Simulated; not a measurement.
# Lu3Si2Br: from a guess to a relaxed structure, part 4 of 4

The task: take a trial cell of Lu3Si2Br to zero force and stress.

DFT PBE, scalar-relativistic, plane waves, PAW. The steps go on from the part before.

### 5 Relaxation on the finer mesh

The end of the coarse run is made exact in the group found at a tolerance of 0.06 Å and reduced to its primitive cell.

Input file input.yaml:

```yaml
crystal:
  lattice:
    - [5.7534143957, 0.0, 0.0]
    - [-2.8767071978, 4.9826030251, 0.0]
    - [0.0, 0.0, 5.6286195888]
  atoms:
    - { symbol: Lu, position: [0.3333333333, 0.6666666667, 0.0] }
    - { symbol: Lu, position: [0.6666666667, 0.3333333333, 0.0] }
    - { symbol: Lu, position: [0.0, 0.0, 0.0] }
    - { symbol: Si, position: [0.3333333333, 0.6666666667, 0.5] }
    - { symbol: Si, position: [0.6666666667, 0.3333333333, 0.5] }
    - { symbol: Br, position: [0.0, 0.0, 0.5] }
basis:
  ecutwfc: 420
kpoints:
  mp_grid: { grid: [12, 12, 8] }
hamiltonian:
  xc: pbe
scf:
  occupations: { method: gaussian, width: 0.1 }
output:
  forces: true
  stress: true
  eigenvalues: true
relax:
  adjacent_minimum: "off"
  f_tol: 0.01
  max_steps: 80
  cell: { stress_tol: 0.05 }
```

Started as:

```console
$ dft run input.yaml --threads 1 --pin off --max-ram 2560MiB --backend cpu --events-out ev --progress --plain --runs-dir out
```

Log:

```text
Warning: RAYON_NUM_THREADS=1 ignored (pool sized by the plan → 1); use --threads N
Engine: dft, x86_64-unknown-linux-gnu
Pseudopotentials: kind: paw
Pseudopotential: Lu, paw, valence charge 25, recommended cutoff 420 eV (normal), Lu.paw
Pseudopotential: Si, paw, valence charge 4, recommended cutoff 420 eV (normal), Si.paw
Pseudopotential: Br, paw, valence charge 7, recommended cutoff 420 eV (normal), Br.paw
Functional definition: PBE
  parameter kappa = 0.804
  parameter beta = 0.06672455060314922
  exchange = pbe_x(kappa = kappa, mu = beta*pi^2/3)
  correlation = pbe_c(beta = beta)
Crystal: 6 atoms, lattice volume = 161.356 Å³
Basis set: ecut = 420 eV, 3163 PW (Γ), exchange–correlation on 80×80×80 points (8 copies of the dense FFT grid, shifted against one another)
Bands: 54, of which v1, the nominal top of the filled ones, is band 45 counted from 1 (44 counted from 0)
Symmetry: 24 space group operations
Space group: P6/mmm (ITA 191), of the structure as read, at distance tolerance 5.4e-5 Å
k-points: 95 of 1152
Non-local potential: Lu, projectors of the file, l = 0: 3, l = 1: 2, l = 2: 2, l = 3: 3
Non-local potential: Si, projectors of the file, l = 0: 2, l = 1: 2, l = 2: 2
Non-local potential: Br, projectors of the file, l = 0: 2, l = 1: 2, l = 2: 2
PAW form: soft (Blöchl's): semilocal exchange-correlation on the pseudo side does not see the compensation charge
PAW one-centre angular grid: Lu, 590 points (default); XC on 64 Gauss nodes
PAW one-centre angular grid: Si, 110 points (default); XC on 64 Gauss nodes
PAW one-centre angular grid: Br, 110 points (default); XC on 64 Gauss nodes
Initial density: superposition of atomic densities (neutral atoms: chi_scale 0, normalization atom), corrected by the library's trained network
Initial wavefunctions: pseudopotential atomic-orbital guess
Functional: x = pbe(κ = 0.804, μ = 0.2195149727645171), c = pbe(β = 0.06672455060314922)
SCF iter   1: F=—  HF=-48250.146727 eV  |F-HF|=—  |Δ(HF+E_count)|=         —  Δρ=5.69e-3  dr2=1.53e-1  ethr=1.77e-3  ⟨swp⟩=8.5  Hψ=23372  notcnv=0
preconditioner: auto → Kerker (q_TF=auto, 2.475 Å⁻¹)  [metal: Δε(μ)=0.019 eV  Ē_g=6.403 eV  σ=0.100 eV  W_gap=0.11  n_scr=40 (ndim 8)  ℏωp=23.7 eV  f_vac=0.000  D(μ)=2.83/eV (n_scr^D=20)]
SCF iter   2: F=—  HF=-48250.119584 eV  |F-HF|=—  |Δ(HF+E_count)|=   2.71e-2  Δρ=3.47e-3  dr2=6.58e-2  ethr=1.70e-4  ⟨swp⟩=2.7  Hψ=10746  notcnv=0  defer=51
SCF iter   3: F=—  HF=-48250.118422 eV  |F-HF|=—  |Δ(HF+E_count)|=   1.16e-3  Δρ=2.37e-3  dr2=1.05e-2  ethr=7.31e-5  ⟨swp⟩=2.5  Hψ=9496  notcnv=0  defer=51
SCF iter   4: F=—  HF=-48250.104766 eV  |F-HF|=—  |Δ(HF+E_count)|=   1.37e-2  Δρ=8.71e-4  dr2=2.05e-3  ethr=1.17e-5  ⟨swp⟩=3.0  Hψ=12730  notcnv=0  defer=126
SCF iter   5: F=—  HF=-48250.104544 eV  |F-HF|=—  |Δ(HF+E_count)|=   2.22e-4  Δρ=3.80e-4  dr2=5.44e-4  ethr=2.28e-6  ⟨swp⟩=2.1  Hψ=8503  notcnv=0  defer=126
SCF iter   6: F=—  HF=-48250.104586 eV  |F-HF|=—  |Δ(HF+E_count)|=   4.18e-5  Δρ=2.92e-4  dr2=1.03e-4  ethr=6.05e-7  ⟨swp⟩=3.0  Hψ=9769  notcnv=0  defer=126
SCF iter   7: F=—  HF=-48250.104455 eV  |F-HF|=—  |Δ(HF+E_count)|=   1.30e-4  Δρ=1.41e-4  dr2=2.65e-5  ethr=1.14e-7  ⟨swp⟩=3.0  Hψ=11993  notcnv=0  defer=126
SCF iter   8: F=—  HF=-48250.104411 eV  |F-HF|=—  |Δ(HF+E_count)|=   4.40e-5  Δρ=3.62e-5  dr2=3.09e-6  ethr=2.94e-8  ⟨swp⟩=2.4  Hψ=9222  notcnv=0  defer=126
SCF iter   9: F=—  HF=-48250.104411 eV  |F-HF|=—  |Δ(HF+E_count)|=   3.36e-7  Δρ=9.13e-6  dr2=1.62e-7  ethr=3.43e-9  ⟨swp⟩=2.4  Hψ=9054  notcnv=0  defer=126
SCF iter  10: F=-48250.104411 eV  HF=-48250.104411 eV  |F-HF|=4.04e-8  |Δ(HF+E_count)|=   3.05e-8  Δρ=3.52e-6  dr2=3.13e-8  ethr=1.11e-10  ⟨swp⟩=15.3  Hψ=37360  notcnv=0
SCF 1 converged in 10 iterations: F = -48250.104411 eV  dr2 = 3.13e-8
relax step   1: F+E_penalty+E_count = -48250.10441102 eV  Δ(F+E_penalty+E_count) = +0.000e0 eV  max|allowed force component| = 2.715e-16 eV/Å  Δτ_max = 0.0000 Å  P = -0.047 GPa  Ω = 161.356 Å³  (10 SCF iters, dr2 threshold 1.00e-7 eV, accepted)
Crystal: 6 atoms, lattice volume = 160.908 Å³
Initial density: handed on by an earlier stage of this run
Initial wavefunctions: those handed on with the density
iter 1 solved again at ethr=1.70e-6 eV; its pass at ethr=3.10e-3 eV (dr2=1.53e-3 eV) is discarded
SCF iter   1: F=—  HF=-48250.105216 eV  |F-HF|=—  |Δ(HF+E_count)|=         —  Δρ=4.24e-4  dr2=1.47e-3  ethr=1.70e-6  ⟨swp⟩=3.3  Hψ=28825  notcnv=0
preconditioner: auto → Kerker (q_TF=auto, 2.476 Å⁻¹)  [metal: Δε(μ)=0.005 eV  Ē_g=6.370 eV  σ=0.100 eV  W_gap=0.03  n_scr=40 (ndim 8)  ℏωp=23.8 eV  f_vac=0.000  D(μ)=2.80/eV (n_scr^D=20)]
SCF iter   2: F=—  HF=-48250.105020 eV  |F-HF|=—  |Δ(HF+E_count)|=   1.97e-4  Δρ=2.47e-4  dr2=5.31e-4  ethr=1.64e-6  ⟨swp⟩=1.0  Hψ=5132  notcnv=0
SCF iter   3: F=—  HF=-48250.104928 eV  |F-HF|=—  |Δ(HF+E_count)|=   9.21e-5  Δρ=7.73e-5  dr2=1.44e-5  ethr=5.90e-7  ⟨swp⟩=2.0  Hψ=8235  notcnv=0
SCF iter   4: F=—  HF=-48250.104874 eV  |F-HF|=—  |Δ(HF+E_count)|=   5.34e-5  Δρ=7.17e-5  dr2=1.09e-5  ethr=1.60e-8  ⟨swp⟩=3.0  Hψ=12342  notcnv=0
SCF iter   5: F=—  HF=-48250.104869 eV  |F-HF|=—  |Δ(HF+E_count)|=   5.85e-6  Δρ=2.09e-5  dr2=2.55e-6  ethr=1.21e-8  ⟨swp⟩=3.0  Hψ=9438  notcnv=0
SCF iter   6: F=—  HF=-48250.104868 eV  |F-HF|=—  |Δ(HF+E_count)|=   5.01e-7  Δρ=1.22e-5  dr2=3.19e-7  ethr=2.83e-9  ⟨swp⟩=2.3  Hψ=9438  notcnv=0
SCF iter   7: F=—  HF=-48250.104868 eV  |F-HF|=—  |Δ(HF+E_count)|=   9.09e-9  Δρ=7.85e-6  dr2=1.18e-7  ethr=7.48e-11  ⟨swp⟩=10.5  Hψ=36677  notcnv=0
SCF iter   8: F=-48250.104868 eV  HF=-48250.104868 eV  |F-HF|=2.52e-8  |Δ(HF+E_count)|=   6.43e-8  Δρ=2.67e-6  dr2=2.35e-8  ethr=7.48e-11  ⟨swp⟩=7.1  Hψ=27609  notcnv=0
SCF 2 converged in 8 iterations: F = -48250.104868 eV  dr2 = 2.35e-8
relax step   2: F+E_penalty+E_count = -48250.10486792 eV  Δ(F+E_penalty+E_count) = -4.569e-4 eV  max|allowed force component| = 1.790e-16 eV/Å  Δτ_max = 0.0000 Å  P = -0.013 GPa  Ω = 160.908 Å³  energy of the carried Pulay correction = +8.895e-5 eV  (8 SCF iters, dr2 threshold 6.73e-8 eV, accepted)
Initial wavefunctions: pseudopotential atomic-orbital guess (no wavefunctions were taken with the density)
iter 1 solved again at ethr=5.40e-7 eV; its pass at ethr=3.10e-3 eV (dr2=4.86e-4 eV) is discarded
SCF iter   1: F=—  HF=-48250.104826 eV  |F-HF|=—  |Δ(HF+E_count)|=         —  Δρ=6.17e-6  dr2=3.67e-8  ethr=5.40e-7  ⟨swp⟩=4.7  Hψ=44321  notcnv=0
eigensolver tolerance schedule: the retry pair's looser diagonalisation over-reported the residual by 13255.61 of it (diagonalisation noise at an unbounded share of the residual, at the tolerance the schedule requests for it); recorded, not acted on — ethr = c·dr2/N_el stays at c = 1.0e-1
preconditioner: auto → Kerker (q_TF=auto, 2.476 Å⁻¹)  [metal: Δε(μ)=0.010 eV  Ē_g=6.369 eV  σ=0.100 eV  W_gap=0.06  n_scr=40 (ndim 8)  ℏωp=23.8 eV  f_vac=0.000  D(μ)=2.81/eV (n_scr^D=20)]
SCF iter   2: F=—  HF=-48250.104777 eV  |F-HF|=—  |Δ(HF+E_count)|=   4.92e-5  Δρ=3.02e-6  dr2=1.35e-8  ethr=4.08e-11  ⟨swp⟩=5.0  Hψ=21584  notcnv=0
SCF iter   3: F=—  HF=-48250.104777 eV  |F-HF|=—  |Δ(HF+E_count)|=   1.35e-9  Δρ=2.09e-6  dr2=7.81e-9  ethr=1.50e-11  ⟨swp⟩=3.0  Hψ=9141  notcnv=0
SCF iter   4: F=—  HF=-48250.104777 eV  |F-HF|=—  |Δ(HF+E_count)|=   1.15e-9  Δρ=9.21e-7  dr2=2.41e-9  ethr=8.68e-12  ⟨swp⟩=2.2  Hψ=8500  notcnv=0
SCF iter   5: F=—  HF=-48250.104777 eV  |F-HF|=—  |Δ(HF+E_count)|=    0.00e0  Δρ=5.37e-7  dr2=5.07e-10  ethr=2.68e-12  ⟨swp⟩=2.3  Hψ=9445  notcnv=0
SCF iter   6: F=—  HF=-48250.104777 eV  |F-HF|=—  |Δ(HF+E_count)|=  1.89e-10  Δρ=4.46e-7  dr2=2.44e-10  ethr=1.00e-12  ⟨swp⟩=2.7  Hψ=10082  notcnv=0
SCF iter   7: F=-48250.104777 eV  HF=-48250.104777 eV  |F-HF|=3.64e-11  |Δ(HF+E_count)|=  1.96e-10  Δρ=1.31e-7  dr2=3.47e-11  ethr=1.00e-12  ⟨swp⟩=7.0  Hψ=35211  notcnv=0
SCF 3 converged in 7 iterations: F = -48250.104777 eV  dr2 = 3.47e-11
relax step   3: F+E_penalty+E_count = -48250.10477716 eV  Δ(F+E_penalty+E_count) = +9.076e-5 eV  max|allowed force component| = 2.158e-16 eV/Å  Δτ_max = 0.0000 Å  P = -0.013 GPa  Ω = 160.908 Å³  stress off target by 4.64e-2 GPa  SCF on the basis re-selected at this cell (its energy is not comparable with the rows above)  (7 SCF iters)
basis re-selected at this cell: Δ(F+E_penalty+E_count) = +9.076e-5 eV, ΔP = -0.000 GPa vs the last step (what re-selecting the basis moved, of the pressure what is left beyond the Pulay correction that the steps carried, after the strain that the cell walked since its last selection, with what the two solves' SCF thresholds leave and, on support functions, any second-order correction that the steps lacked; it is no measure of the basis error at this ecutwfc). This SCF's stress stands 4.64e-2 GPa from its target on what of the cell is left free (relax.cell.stress_tol is 5.00e-2 GPa) and its largest allowed force component is 2.16e-16 eV/Å (relax.f_tol is 1.00e-2 eV/Å): within both
SCF converged after 7 iterations
Free energy (F): -48250.104777 eV
Harris-Foulkes:  -48250.104777 eV  (|F-HF|=3.64e-11)
Internal energy: -48250.090713 eV  (E = F + TS)
E sigma→0 (E₀):  -48250.097745 eV
Entropy (-TS):   -0.014064 eV (-2.344 meV/atom)
Fermi energy:    10.015074 eV
--- Per-component energies (eV) ---
  E_band       = -241.985002
  E_kinetic    = 1461.740772
  E_local      = -25078.265091  (includes V_loc(G=0)·N_el)
  E_nonlocal   = 1853.705424
  E_hartree    = 10723.388214
  E_xc         = -1025.224850
  E_vxc        = -966.214374  (∫ρ·V_xc dr)
  E_paw        = -25394.189949  (= ΣΔE_a)
  E_vpaw       = 1040.271574  (= ΣTr[D̂ρ^β])
  E_aug_tail   = 0.000114  (compensation charges beyond the density's cutoff)
  E_ewald      = -10791.245346
  E_smearing   = -0.014064  (= −TS)
  E_closure    = -0.000000  (closes the sum)
  Σ components = -48250.104777   (vs F -48250.104777, Δ=0.00e0)
--- Forces (eV/Å), atoms counted from 1 ---
  atom   1  Lu     0.00000000     0.00000000    -0.00000000
  atom   2  Lu    -0.00000000    -0.00000000     0.00000000
  atom   3  Lu    -0.00000000    -0.00000000     0.00000000
  atom   4  Si     0.00000000     0.00000000     0.00000000
  atom   5  Si    -0.00000000    -0.00000000    -0.00000000
  atom   6  Br     0.00000000     0.00000000     0.00000000
  max |Σ_I F_I| component: 3.76e-17 eV/Å
--- Stress (GPa, compression-positive) ---
        0.003709       0.000000       0.000000
        0.000000       0.003709      -0.000000
        0.000000      -0.000000      -0.046363
  P = ⅓ Tr σ = -0.0130 GPa (-0.130 kbar)
--- Band table (eV; the first three rows and the last of 95) ---
  k-point 0: bands = ["-46.7842", "-46.0346", "-46.0091", "-17.5793", "-17.4716", "-17.4716", "-16.9063", "-16.9063", "-16.6894", "-16.6287", "-16.6052", "-16.6052", "-6.2215", "1.9136", "4.2966", "4.3365", "4.4290", "4.4290", "4.4541", "4.4541", "4.4575", "4.4618", "5.0773", "5.0887", "5.1584", "5.1606", "5.1619", "5.1619", "5.1681", "5.1681", "5.1816", "5.1816", "5.1849", "5.2041", "5.2041", "5.2132", "5.3107", "5.5100", "5.5100", "6.3621", "8.1738", "8.1738", "8.9626", "10.7266", "10.7266", "10.9019", "10.9019", "10.9830", "10.9830", "11.0737", "11.4628", "11.4628", "12.3698", "12.5349"]
  k-point 1: bands = ["-46.7842", "-46.0346", "-46.0091", "-17.5806", "-17.4715", "-17.4715", "-16.9062", "-16.9062", "-16.6899", "-16.6291", "-16.6052", "-16.6052", "-6.2002", "1.9767", "4.3226", "4.3533", "4.4326", "4.4326", "4.4539", "4.4539", "4.4575", "4.4657", "4.9944", "5.0811", "5.0887", "5.1581", "5.1606", "5.1617", "5.1617", "5.1628", "5.1628", "5.1826", "5.1826", "5.1876", "5.2061", "5.2061", "5.2268", "5.4900", "5.4900", "6.4633", "8.1427", "8.1427", "8.8030", "10.6087", "10.6087", "10.6104", "10.7729", "10.7729", "11.1116", "11.1116", "11.8251", "11.8251", "12.5415", "12.5415"]
  k-point 2: bands = ["-46.7842", "-46.0345", "-46.0091", "-17.5838", "-17.4715", "-17.4715", "-16.9062", "-16.9062", "-16.6911", "-16.6300", "-16.6052", "-16.6052", "-6.1482", "2.1470", "4.1907", "4.4405", "4.4418", "4.4418", "4.4535", "4.4535", "4.4575", "4.5291", "4.5662", "5.0782", "5.0887", "5.1489", "5.1489", "5.1577", "5.1606", "5.1613", "5.1613", "5.1851", "5.1851", "5.1926", "5.2103", "5.2103", "5.2747", "5.4441", "5.4441", "6.3956", "8.0699", "8.0699", "8.6018", "9.7458", "10.5087", "10.5087", "10.5541", "10.5541", "11.4286", "11.4286", "12.4137", "12.4137", "12.6009", "12.6009"]
  k-point 94: bands = ["-46.7838", "-46.0221", "-46.0221", "-17.5861", "-17.4686", "-17.4686", "-16.9388", "-16.7392", "-16.7392", "-16.6633", "-16.6633", "-16.6140", "-6.0482", "2.7760", "2.7760", "4.1139", "4.4553", "4.4553", "4.4557", "4.4557", "4.4570", "4.4575", "4.4599", "5.1144", "5.1144", "5.1173", "5.1173", "5.1486", "5.1651", "5.1651", "5.1830", "5.1866", "5.1996", "5.1996", "5.2044", "5.2044", "5.2202", "6.3510", "6.3510", "6.8285", "6.8285", "7.6869", "8.6407", "9.6151", "9.6151", "10.5962", "10.5962", "11.0428", "11.0663", "11.0663", "12.4783", "12.4783", "12.4846", "12.8587"]
--- Relaxed structure (2 steps of the walk, 2 accepted, 1 SCFs on fresh bases) ---
  F+E_penalty+E_count = -48250.10477716 eV   max|allowed force component| = 2.158e-16 eV/Å   (the final SCF, on the basis selected at the relaxed cell)
  cell:  # Å, volume = 160.9083 Å³
    - [5.741960116731729, -2.8810002804535425e-11, 0.0]
    - [-2.870980058340914, 4.972683328621143, 0.0]
    - [0.0, 0.0, 5.635433786950809]
  atoms:
    - { symbol: Lu, position: [0.3333333333333333, 0.6666666666666666, 0.0] }
    - { symbol: Lu, position: [0.6666666666666665, 0.33333333333333337, 0.0] }
    - { symbol: Lu, position: [1.3474342575533098e-34, 6.12007230609937e-35, 0.0] }
    - { symbol: Si, position: [0.3333333333333333, 0.6666666666666666, 0.49999999999999994] }
    - { symbol: Si, position: [0.6666666666666665, 0.33333333333333337, 0.49999999999999994] }
    - { symbol: Br, position: [7.998488407019446e-35, -4.831636031023113e-35, 0.49999999999999994] }
```

Wall time 3.3 min (1 thread of AMD EPYC 7R43 (Zen 3), shared host); peak memory 0.87 GiB.

Relaxation path:

| step | E - E(step 1) (eV/cell) | largest force component (eV/Å) | pressure (GPa) | volume (Å³) |
| --- | --- | --- | --- | --- |
| 1 | 0.0000 | 0.0000 | -0.05 | 161.36 |
| 2 | -0.0005 | 0.0000 | -0.01 | 160.91 |
| 3 | -0.0004 | 0.0000 | -0.01 | 160.91 |

Step 1 is the start. Step 3 repeats the geometry before it on a plane-wave basis chosen anew for that cell, so its energy need not be comparable with the rows above.

|  | before | after | change |
| --- | --- | --- | --- |
| a (Å) | 5.753 | 5.742 | -0.2 % |
| b (Å) | 5.753 | 5.742 | -0.2 % |
| c (Å) | 5.629 | 5.635 | +0.1 % |
| volume (Å³/atom) | 26.89 | 26.82 | -0.3 % |
| shortest distance (Å) | 2.814 | 2.818 | +0.1 % |
| space group (0.01 Å) | P6/mmm | P6/mmm | same |

The run keeps the 24 symmetry operations of the start, so it could not have lowered the symmetry.

### 6 Outcome

The summary covers parts 1 to 4. Changes of volume or cell count from the first structure of part 1.

| quantity | value |
| --- | --- |
| symmetry at the end (tolerance 0.05 Å) | space group P6/mmm (No. 191) |
| conventional cell | a = 5.742 Å, b = 5.742 Å, c = 5.635 Å, α = 90.00°, β = 90.00°, γ = 120.00° |
| volume | 26.82 Å³/atom |
| energy over the elements | +0.33 eV/atom |
| gap on the mesh | none (metal) |

What this shows: The space group P6/mmm (No. 191) is kept, and the volume per atom grows by 2.2 % from the first guess. The formation energy is positive, so the separate elements lie lower. No finished test with a distortion of lower symmetry is shown, so the end may be a saddle point. Spin-orbit coupling is left out for Lu.
